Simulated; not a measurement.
# InRh: a trial structure relaxed, part 2 of 2

Where does this trial cell of InRh go when cell and atoms are let free?

DFT PBE, scalar-relativistic, plane waves, PAW. The steps go on from the part before.

## 4. Spin check on a coarse mesh

Input file input.yaml:

```yaml
crystal:
  lattice:
    - [4.424598496, 0.0, 0.0]
    - [-2.212299248, 3.8318146991, 0.0]
    - [0.0, 0.0, 23.8]
  atoms:
    - { symbol: In, position: [0.0, 0.0, 0.2941176471] }
    - { symbol: Rh, position: [0.6666666667, 0.3333333333, 0.2941176471], spin: 1.0 }
  periodic: [true, true, false]
basis:
  ecutwfc: 420
kpoints:
  mp_grid: { grid: [6, 6, 1] }
hamiltonian:
  xc: pbe
scf:
  occupations: { method: gaussian, width: 0.1 }
  lower_state_search: "off"
output:
  forces: true
  stress: true
  eigenvalues: true
  populations: true
magnetization:
  spin_polarized: true
```

Started as:

```bash
> dft run input.yaml --threads 1 --pin off --max-ram 2560MiB --backend cpu --events-out ev --progress --plain --runs-dir out
```

Output, shortened:

```text
[...]
SCF converged after 19 iterations
Magnetization: 0.0819 μB (15.0410 up, 14.9590 down)
Absolute magnetization: 0.1264 μB (∫|ρ↑−ρ↓|, with the PAW one-centre terms)
Spin contamination: 0.0067 ħ² per cell (⟨S²⟩ above its minimum at these occupations)
Per-site moments (μB) at R_I (Å): [(-0.0031174824575589876, 1.0537490422500826), (0.05409937737984688, 1.0537490422500826)]
Free energy (F): -11998.329627 eV
[...]
E sigma→0 (E₀):  -11998.326325 eV
Entropy (-TS):   -0.006604 eV (-3.302 meV/atom)
Fermi energy:    -4.582599 eV
[...]
--- Forces (eV/Å), atoms counted from 1 ---
  atom   1  In     0.00000000    -0.00000000     0.00000000
  atom   2  Rh     0.00000000     0.00000000    -0.00000000
[...]
--- 2D stress c σ (N/m, compression-positive) ---
        0.091167       0.000000       0.000000
        0.000000       0.091167       0.000000
        0.000000       0.000000       0.000000
  P = ½ c Tr σ = 0.0912 N/m
--- Band table (eV; the first three rows and the last of 14) ---
  k-point 0 ↑: bands = ["-81.3142", "-49.4628", "-49.4628", "-48.9718", "-18.5662", "-18.4771", "-18.4771", "-18.4662", "-18.4662", "-10.3442", "-6.4759", "-6.4759", "-5.0690", "-5.0690", "-4.9781", "-4.0978", "-0.4136 (-0.4215°)", "0.0165 (-0.0586°)", "0.7557", "1.1333"]
[...]
  ° read free of the cell's end (the report's vacuum.weakly_bound_levels)
--- Löwdin populations: 2 sites ---
  site symbol       q [e]    m [muB]
     0     In     12.7485    -0.0003
     1     Rh     17.1839     0.0836
  spilling = 0.002252 (of n_electrons = 30.000000)
```

Wall time 50 s (1 thread of Arm Neoverse N1, shared host); peak memory 0.57 GiB.

Per atom:

```tsv
atom	moment in the atom's sphere (μB)	Löwdin electrons
In1	0.00	12.75
Rh2	0.05	17.18
```

The same cell is solved with trial moments on Rh. The largest site moment that stays is 0.05 μB and the cell's total 0.08 μB. The workflow keeps spin only above 0.25 μB on a site, so the next run goes without spin.

## 5. Relaxation on the finer mesh

The end of the coarse run is the new start.

Input file input.yaml:

```yaml
crystal:
  lattice:
    - [4.424598496, 0.0, 0.0]
    - [-2.212299248, 3.8318146991, 0.0]
    - [0.0, 0.0, 23.8]
  atoms:
    - { symbol: In, position: [0.0, 0.0, 0.2941176471] }
    - { symbol: Rh, position: [0.6666666667, 0.3333333333, 0.2941176471] }
  periodic: [true, true, false]
basis:
  ecutwfc: 420
kpoints:
  mp_grid: { grid: [12, 12, 1] }
hamiltonian:
  xc: pbe
scf:
  occupations: { method: gaussian, width: 0.1 }
output:
  forces: true
  stress: true
  eigenvalues: true
  write_density: true
  write_potential: true
  elf: true
  volumetric_format: npy
relax:
  adjacent_minimum: "off"
  f_tol: 0.01
  max_steps: 80
  cell: { stress_2d_tol: 0.02 }
```

Started as:

```bash
> dft run input.yaml --threads 1 --pin off --max-ram 2560MiB --backend cpu --events-out ev --progress --plain --runs-dir out
```

Output:

```text
Warning: RAYON_NUM_THREADS=1 ignored (pool sized by the plan → 1); use --threads N
Engine: dft, aarch64-unknown-linux-gnu
Pseudopotentials: kind: paw
Pseudopotential: In, paw, valence charge 13, recommended cutoff 420 eV (normal), In.paw
Pseudopotential: Rh, paw, valence charge 17, recommended cutoff 420 eV (normal), Rh.paw
Functional definition: PBE
  parameter kappa = 0.804
  parameter beta = 0.06672455060314922
  exchange = pbe_x(kappa = kappa, mu = beta*pi^2/3)
  correlation = pbe_c(beta = beta)
Crystal: 2 atoms, lattice volume = 403.511 Å³
Basis set: ecut = 420 eV, 7945 PW (Γ), exchange–correlation on 60×60×320 points (8 copies of the dense FFT grid, shifted against one another)
Bands: 19, of which v1, the nominal top of the filled ones, is band 15 counted from 1 (14 counted from 0)
Symmetry: 12 space group operations
Space group: P-6m2 (ITA 187), of the structure as read, at distance tolerance 7.4e-5 Å
k-points: 19 of 144 (time reversal used)
Non-local potential: In, projectors of the file, l = 0: 2, l = 1: 2, l = 2: 2, l = 3: 2
Non-local potential: Rh, projectors of the file, l = 0: 3, l = 1: 2, l = 2: 2, l = 3: 1
PAW form: soft (Blöchl's): semilocal exchange-correlation on the pseudo side does not see the compensation charge
PAW one-centre angular grid: In, 590 points (default); XC on 64 Gauss nodes
PAW one-centre angular grid: Rh, 590 points (default); XC on 64 Gauss nodes
Initial density: superposition of atomic densities (neutral atoms: chi_scale 0, normalization atom), corrected by the library's trained network
Initial wavefunctions: pseudopotential atomic-orbital guess
Functional: x = pbe(κ = 0.804, μ = 0.2195149727645171), c = pbe(β = 0.06672455060314922)
SCF iter   1: F=—  HF=-11998.346013 eV  |F-HF|=—  |Δ(HF+E_count)|=         —  Δρ=5.87e-3  dr2=6.33e-2  ethr=1.77e-3  ⟨swp⟩=10.1  Hψ=2543  notcnv=0
preconditioner: auto → LDOS  [insulator: Δε(μ)=0.265 eV  Ē_g=10.162 eV  σ=0.100 eV  W_gap=0.80  n_scr=42 (ndim 8)  ℏωp=8.7 eV  f_vac=0.802  D(μ)=0.65/eV (n_scr^D=4)  ε∞_Penn≈1.7  β→1.0]
SCF iter   2: F=—  HF=-11998.363217 eV  |F-HF|=—  |Δ(HF+E_count)|=   1.72e-2  Δρ=6.57e-3  dr2=1.92e-1  ethr=2.11e-4  ⟨swp⟩=2.7  Hψ=913  notcnv=0  recentre
SCF iter   3: F=—  HF=-11998.339658 eV  |F-HF|=—  |Δ(HF+E_count)|=   2.36e-2  Δρ=2.08e-3  dr2=1.71e-2  ethr=2.11e-4  ⟨swp⟩=2.9  Hψ=791  notcnv=0
SCF iter   4: F=—  HF=-11998.337906 eV  |F-HF|=—  |Δ(HF+E_count)|=   1.75e-3  Δρ=5.22e-4  dr2=3.18e-4  ethr=5.70e-5  ⟨swp⟩=2.1  Hψ=657  notcnv=0
SCF iter   5: F=—  HF=-11998.338160 eV  |F-HF|=—  |Δ(HF+E_count)|=   2.53e-4  Δρ=9.72e-5  dr2=2.55e-5  ethr=1.06e-6  ⟨swp⟩=3.2  Hψ=755  notcnv=0
SCF iter   6: F=—  HF=-11998.338273 eV  |F-HF|=—  |Δ(HF+E_count)|=   1.14e-4  Δρ=4.78e-5  dr2=1.33e-5  ethr=8.48e-8  ⟨swp⟩=3.1  Hψ=692  notcnv=0
SCF iter   7: F=—  HF=-11998.338274 eV  |F-HF|=—  |Δ(HF+E_count)|=   1.08e-6  Δρ=2.45e-5  dr2=2.84e-6  ethr=4.42e-8  ⟨swp⟩=2.4  Hψ=592  notcnv=0
SCF iter   8: F=—  HF=-11998.338274 eV  |F-HF|=—  |Δ(HF+E_count)|=   1.87e-7  Δρ=7.94e-6  dr2=1.68e-7  ethr=9.47e-9  ⟨swp⟩=2.5  Hψ=520  notcnv=0
SCF iter   9: F=-11998.338275 eV  HF=-11998.338275 eV  |F-HF|=9.82e-9  |Δ(HF+E_count)|=   1.04e-7  Δρ=3.58e-6  dr2=2.51e-8  ethr=3.33e-10  ⟨swp⟩=18.5  Hψ=3615  notcnv=0
SCF 1 converged in 9 iterations: F = -11998.338275 eV  dr2 = 2.51e-8
relax step   1: F+E_penalty+E_count = -11998.33827456 eV  Δ(F+E_penalty+E_count) = +0.000e0 eV  max|allowed force component| = 9.830e-17 eV/Å  Δτ_max = 0.0000 Å  P = +0.048 N/m  Ω = 403.511 Å³  fix = [c, alpha, beta]  reactions: c +0.000 N/m  (9 SCF iters, dr2 threshold 1.00e-7 eV, accepted)
Crystal: 2 atoms, lattice volume = 403.927 Å³
Initial density: handed on by an earlier stage of this run
Initial wavefunctions: those handed on with the density
iter 1 solved again at ethr=1.92e-8 eV; its pass at ethr=3.10e-3 eV (dr2=5.75e-6 eV) is discarded
SCF iter   1: F=—  HF=-11998.338300 eV  |F-HF|=—  |Δ(HF+E_count)|=         —  Δρ=2.16e-5  dr2=2.27e-6  ethr=1.92e-8  ⟨swp⟩=3.8  Hψ=2513  notcnv=0
preconditioner: auto → LDOS  [insulator: Δε(μ)=0.280 eV  Ē_g=10.093 eV  σ=0.100 eV  W_gap=0.82  n_scr=42 (ndim 8)  ℏωp=8.7 eV  f_vac=0.803  D(μ)=0.72/eV (n_scr^D=4)  ε∞_Penn≈1.7  β→1.0]
SCF iter   2: F=—  HF=-11998.338286 eV  |F-HF|=—  |Δ(HF+E_count)|=   1.39e-5  Δρ=3.22e-5  dr2=6.68e-6  ethr=7.57e-9  ⟨swp⟩=2.9  Hψ=682  notcnv=0
SCF iter   3: F=—  HF=-11998.338286 eV  |F-HF|=—  |Δ(HF+E_count)|=   8.40e-8  Δρ=1.53e-5  dr2=1.27e-6  ethr=7.57e-9  ⟨swp⟩=3.7  Hψ=763  notcnv=0
SCF iter   4: F=—  HF=-11998.338286 eV  |F-HF|=—  |Δ(HF+E_count)|=   1.14e-7  Δρ=3.24e-6  dr2=6.29e-8  ethr=4.24e-9  ⟨swp⟩=2.4  Hψ=481  notcnv=0
iter 5 did not close the SCF: its close was put off until two iterations running show no level that it waits for move by more than its bar (scf_convergence_deferred on its scf_iter line)
SCF iter   5: F=-11998.338286 eV  HF=-11998.338286 eV  |F-HF|=1.94e-9  |Δ(HF+E_count)|=   9.89e-9  Δρ=5.54e-7  dr2=1.98e-9  ethr=1.95e-11  ⟨swp⟩=13.1  Hψ=3724  notcnv=0
SCF iter   6: F=-11998.338286 eV  HF=-11998.338286 eV  |F-HF|=9.57e-10  |Δ(HF+E_count)|=   2.40e-9  Δρ=8.71e-8  dr2=3.73e-11  ethr=6.61e-12  ⟨swp⟩=8.1  Hψ=2361  notcnv=0
SCF 2 converged in 6 iterations: F = -11998.338286 eV  dr2 = 3.73e-11
relax step   2: F+E_penalty+E_count = -11998.33828576 eV  Δ(F+E_penalty+E_count) = -1.120e-5 eV  max|allowed force component| = 1.514e-16 eV/Å  Δτ_max = 0.0000 Å  P = +0.013 N/m  Ω = 403.927 Å³  energy of the carried Pulay correction = -2.211e-5 eV  fix = [c, alpha, beta]  reactions: c +0.000 N/m  (6 SCF iters, dr2 threshold 5.84e-9 eV, accepted)
Initial wavefunctions: pseudopotential atomic-orbital guess (no wavefunctions were taken with the density)
iter 1 solved again at ethr=4.72e-7 eV; its pass at ethr=3.10e-3 eV (dr2=1.42e-4 eV) is discarded
SCF iter   1: F=—  HF=-11998.338151 eV  |F-HF|=—  |Δ(HF+E_count)|=         —  Δρ=5.85e-6  dr2=8.12e-9  ethr=4.72e-7  ⟨swp⟩=5.1  Hψ=3897  notcnv=0
eigensolver tolerance schedule: the retry pair's looser diagonalisation over-reported the residual by 17437.96 of it (diagonalisation noise at an unbounded share of the residual, at the tolerance the schedule requests for it); recorded, not acted on — ethr = c·dr2/N_el stays at c = 1.0e-1
SCF iter   2: F=—  HF=-11998.338305 eV  |F-HF|=—  |Δ(HF+E_count)|=   1.54e-4  Δρ=1.72e-6  dr2=1.59e-8  ethr=2.71e-11  ⟨swp⟩=5.4  Hψ=1349  notcnv=0
SCF iter   3: F=—  HF=-11998.338305 eV  |F-HF|=—  |Δ(HF+E_count)|=   2.01e-9  Δρ=1.03e-6  dr2=4.36e-9  ethr=2.71e-11  ⟨swp⟩=2.1  Hψ=573  notcnv=0
SCF iter   4: F=—  HF=-11998.338304 eV  |F-HF|=—  |Δ(HF+E_count)|=   6.43e-7  Δρ=4.36e-7  dr2=1.11e-9  ethr=1.45e-11  ⟨swp⟩=2.8  Hψ=587  notcnv=0
SCF iter   5: F=—  HF=-11998.338305 eV  |F-HF|=—  |Δ(HF+E_count)|=   6.06e-7  Δρ=2.40e-7  dr2=1.55e-10  ethr=3.70e-12  ⟨swp⟩=3.1  Hψ=624  notcnv=0
SCF iter   6: F=—  HF=-11998.338305 eV  |F-HF|=—  |Δ(HF+E_count)|=   3.64e-8  Δρ=3.62e-8  dr2=4.40e-12  ethr=1.00e-12  ⟨swp⟩=2.4  Hψ=554  notcnv=0
iter 7 met the thresholds in force, and the SCF goes on: an eigenvalue changes by 1.56 meV, over its tolerance of 1.00 meV (output.eigenvalues, Limitations)
SCF iter   7: F=-11998.338305 eV  HF=-11998.338305 eV  |F-HF|=1.79e-9  |Δ(HF+E_count)|=   3.53e-9  Δρ=1.46e-8  dr2=5.36e-13  ethr=1.00e-12  ⟨swp⟩=11.5  Hψ=2410  notcnv=0
SCF iter   8: F=-11998.338305 eV  HF=-11998.338305 eV  |F-HF|=1.82e-11  |Δ(HF+E_count)|=   1.73e-9  Δρ=5.27e-9  dr2=7.29e-14  ethr=1.00e-12  ⟨swp⟩=5.1  Hψ=1763  notcnv=0
SCF 3 converged in 8 iterations: F = -11998.338305 eV  dr2 = 7.29e-14
relax step   3: F+E_penalty+E_count = -11998.33830498 eV  Δ(F+E_penalty+E_count) = -1.922e-5 eV  max|allowed force component| = 1.514e-16 eV/Å  Δτ_max = 0.0000 Å  P = +0.013 N/m  Ω = 403.927 Å³  fix = [c, alpha, beta]  reactions: c +0.000 N/m  stress off target by 1.27e-2 N/m on what of the cell is left free  SCF on the basis re-selected at this cell (its energy is not comparable with the rows above)  (8 SCF iters)
basis re-selected at this cell: Δ(F+E_penalty+E_count) = -1.922e-5 eV, ΔP = -0.000 N/m vs the last step (what re-selecting the basis moved, of the pressure what is left beyond the Pulay correction that the steps carried, after the strain that the cell walked since its last selection, with what the two solves' SCF thresholds leave and, on support functions, any second-order correction that the steps lacked; it is no measure of the basis error at this ecutwfc). This SCF's stress stands 1.27e-2 N/m from its target on what of the cell is left free (relax.cell.stress_2d_tol is 2.00e-2 N/m) and its largest allowed force component is 1.51e-16 eV/Å (relax.f_tol is 1.00e-2 eV/Å): within both
SCF converged after 8 iterations
an eigenvalue changed by more than its tolerance at an iteration that met the thresholds in force, so the SCF went on 1 time: the last check found none over its tolerance
Free energy (F): -11998.338305 eV
Harris-Foulkes:  -11998.338305 eV  (|F-HF|=1.82e-11)
Internal energy: -11998.334690 eV  (E = F + TS)
E sigma→0 (E₀):  -11998.336498 eV
Entropy (-TS):   -0.003615 eV (-1.807 meV/atom)
Fermi energy:    -4.621807 eV
--- Per-component energies (eV) ---
  E_band       = -716.547516
  E_kinetic    = 818.947493
  E_local      = -29474.381024  (includes V_loc(G=0)·N_el)
  E_nonlocal   = 727.606886
  E_hartree    = 14080.951840
  E_xc         = -435.138468
  E_vxc        = -374.528897  (∫ρ·V_xc dr)
  E_paw        = -7742.821712  (= ΣΔE_a)
  E_vpaw       = -576.096616  (= ΣTr[D̂ρ^β])
  E_aug_tail   = 0.000931  (compensation charges beyond the density's cutoff)
  E_ewald      = 10026.499363
  E_smearing   = -0.003615  (= −TS)
  E_closure    = 0.000000  (closes the sum)
  Σ components = -11998.338305   (vs F -11998.338305, Δ=0.00e0)
--- Forces (eV/Å), atoms counted from 1 ---
  atom   1  In     0.00000000     0.00000000     0.00000000
  atom   2  Rh    -0.00000000    -0.00000000    -0.00000000
  max |Σ_I F_I| component: 2.59e-16 eV/Å
--- 2D stress c σ (N/m, compression-positive) ---
        0.012657       0.000000       0.000000
       -0.000000       0.012657      -0.000000
        0.000000      -0.000000       0.000000
  P = ½ c Tr σ = 0.0127 N/m
--- Band table (eV; the first three rows and the last of 19) ---
  k-point 0: bands = ["-81.2732", "-49.4147", "-49.4147", "-48.9431", "-18.5211", "-18.4315", "-18.4315", "-18.4173", "-18.4173", "-10.3040", "-6.4300", "-6.4300", "-5.0376", "-5.0376", "-4.9042", "-4.0639", "-0.4036 (-0.4119°)", "0.0200", "0.7591"]
  k-point 1: bands = ["-81.2731", "-49.4148", "-49.4147", "-48.9431", "-18.5195", "-18.4319", "-18.4317", "-18.4210", "-18.4186", "-10.2400", "-6.4422", "-6.3860", "-5.1319", "-5.0389", "-4.8983", "-3.8964", "-0.3430 (-0.3509°)", "0.0916", "0.4674"]
  k-point 2: bands = ["-81.2731", "-49.4151", "-49.4146", "-48.9431", "-18.5150", "-18.4330", "-18.4325", "-18.4314", "-18.4221", "-10.0551", "-6.4668", "-6.2589", "-5.3089", "-5.0425", "-4.8824", "-3.5028", "-0.8533 (-0.8533°)", "-0.1175", "0.2785"]
  k-point 18: bands = ["-81.2730", "-49.4163", "-49.4145", "-48.9431", "-18.4866", "-18.4819", "-18.4476", "-18.4443", "-18.4301", "-8.8960", "-5.7083", "-5.6353", "-5.4413", "-5.1714", "-4.5457", "-4.4521", "-4.1998", "-0.8354", "0.1744"]
  ° read free of the cell's end (the report's vacuum.weakly_bound_levels)
--- Relaxed structure (2 steps of the walk, 2 accepted, 1 SCFs on fresh bases) ---
  F+E_penalty+E_count = -11998.33830498 eV   max|allowed force component| = 1.514e-16 eV/Å   (the final SCF, on the basis selected at the relaxed cell)
  cell:  # Å, volume = 403.9268 Å³
    - [4.426877642118704, 0.0, -3.8443010287433566e-84]
    - [-2.213438821059352, 3.8337884975201546, 3.9602095389642896e-83]
    - [-2.0678568816265763e-83, 2.3403602691021167e-82, 23.8]
  atoms:
    - { symbol: In, position: [-3.700743415524894e-17, 3.350770841196136e-34, 0.29411764710000005] }
    - { symbol: Rh, position: [0.6666666666666666, 0.3333333333333333, 0.29411764710000005] }
```

It took 1.9 min on 1 thread of Arm Neoverse N1, shared host; peak memory 0.6 GiB.

The steps of the relaxation:

```tsv
step	energy from step 1 (eV/cell)	largest force component (eV/Å)	area (Å²)
1	0.0000	0.0000	16.954
2	0.0000	0.0000	16.972
3	0.0000	0.0000	16.972
```

Step 1 is the start. The plane-wave basis is chosen anew at step 3, where the geometry repeats and the energy can jump.

```tsv
	before	after
a (Å)	4.425	4.427
b (Å)	4.425	4.427
γ (°)	120.0	120.0
area (Å²/atom)	8.48	8.49
thickness between outermost nuclei (Å)	0.00	0.00
shortest distance (Å)	2.555	2.556
layer group	p-6m2 (No. 78)	p-6m2 (No. 78)
```

Density in a lattice plane of the grid's cell (edges 4.43 and 4.43 Å, at 0.294 of the third edge), which holds In and Rh.

Values in e/Å³, 12 rows by 12 columns:
```
 7.51  2.82  0.60  0.19  0.11  0.09  0.09  0.11  0.19  0.60  2.80  7.38
 1.84  0.60  0.20  0.09  0.06  0.05  0.06  0.09  0.20  0.57  1.72  2.81
 0.41  0.19  0.09  0.05  0.03  0.03  0.05  0.09  0.19  0.39  0.65  0.68
 0.22  0.11  0.06  0.03  0.03  0.03  0.06  0.11  0.22  0.38  0.46  0.38
 0.19  0.09  0.05  0.03  0.03  0.05  0.09  0.21  0.51  0.92  0.89  0.48
 0.19  0.09  0.06  0.05  0.06  0.09  0.22  0.87  2.87  4.22  2.70  0.71
 0.19  0.11  0.09  0.09  0.11  0.21  0.87  4.40  9.54  9.44  4.19  0.71
 0.22  0.19  0.20  0.19  0.22  0.51  2.87  9.54 14.37  9.62  2.82  0.48
 0.41  0.60  0.57  0.39  0.38  0.92  4.22  9.44  9.62  4.38  0.93  0.38
 1.84  2.80  1.72  0.65  0.46  0.89  2.70  4.19  2.82  0.93  0.47  0.68
 7.51  7.38  2.81  0.68  0.38  0.48  0.71  0.71  0.48  0.38  0.68  2.84
12.94  7.51  1.84  0.41  0.22  0.19  0.19  0.19  0.22  0.41  1.84  7.51
```
Columns run along the first of these edges and rows up along the second, over one cell in 12 and 12 even steps from the bottom left corner. Atoms in the plane (fractional): In at (1.00, 0.00), Rh at (0.67, 0.33).

ELF in the same plane.

Ten even steps from '0' (0.00) to '9' (0.78):
```
001233333221122333332000
012333332211123333332000
233333332111223333332111
333333321111233333333333
333333211111233333333333
333322111111223333333333
332221111111222333333333
222111111111122233444332
211111111111122345555432
111222222211123567776532
222233332222246789987532
223333333222468999997532
333333333334689999987433
333333333335789999975433
333333333345789998764333
333333333345788887543333
211123333345677654433332
000023333333444433333321
000023333322222233333210
000123333322122333332100
```
Columns run along the first of these edges and rows up along the second, over one cell in 24 and 20 even steps from the bottom left corner. Atoms in the plane (fractional): In at (1.00, 0.00), Rh at (0.67, 0.33).

Both are smooth fields of the valence electrons: close to the nuclei they are not physical.

## 6. Results

What follows sums up all 2 parts. Changes of volume or cell count from the first structure of part 1.

| quantity | value |
| --- | --- |
| symmetry at the end (tolerance 0.05 Å) | layer group p-6m2 (No. 78) |
| relaxed cell | a = 4.427 Å, b = 4.427 Å, γ = 120.0° |
| area | 8.49 Å²/atom |
| thickness between outermost nuclei | 0.00 Å |
| energy over the elements | +1.20 eV/atom |
| gap on the mesh | none (metal) |

The layer group p-6m2 (No. 78) is kept, and the area per atom grows by 6.1 % from the first guess. With a positive formation energy it can't be a ground state. No finished test with a distortion of lower symmetry is shown, so the end may be a saddle point. Other magnetic orders were not searched. The last relaxation has no spin, and with this many d or unpaired electrons a magnetic state may lie lower.

Counted by bands, a gap of 0.02 eV stays open on the mesh in one run that reads as metallic: the smearing reaches across it.
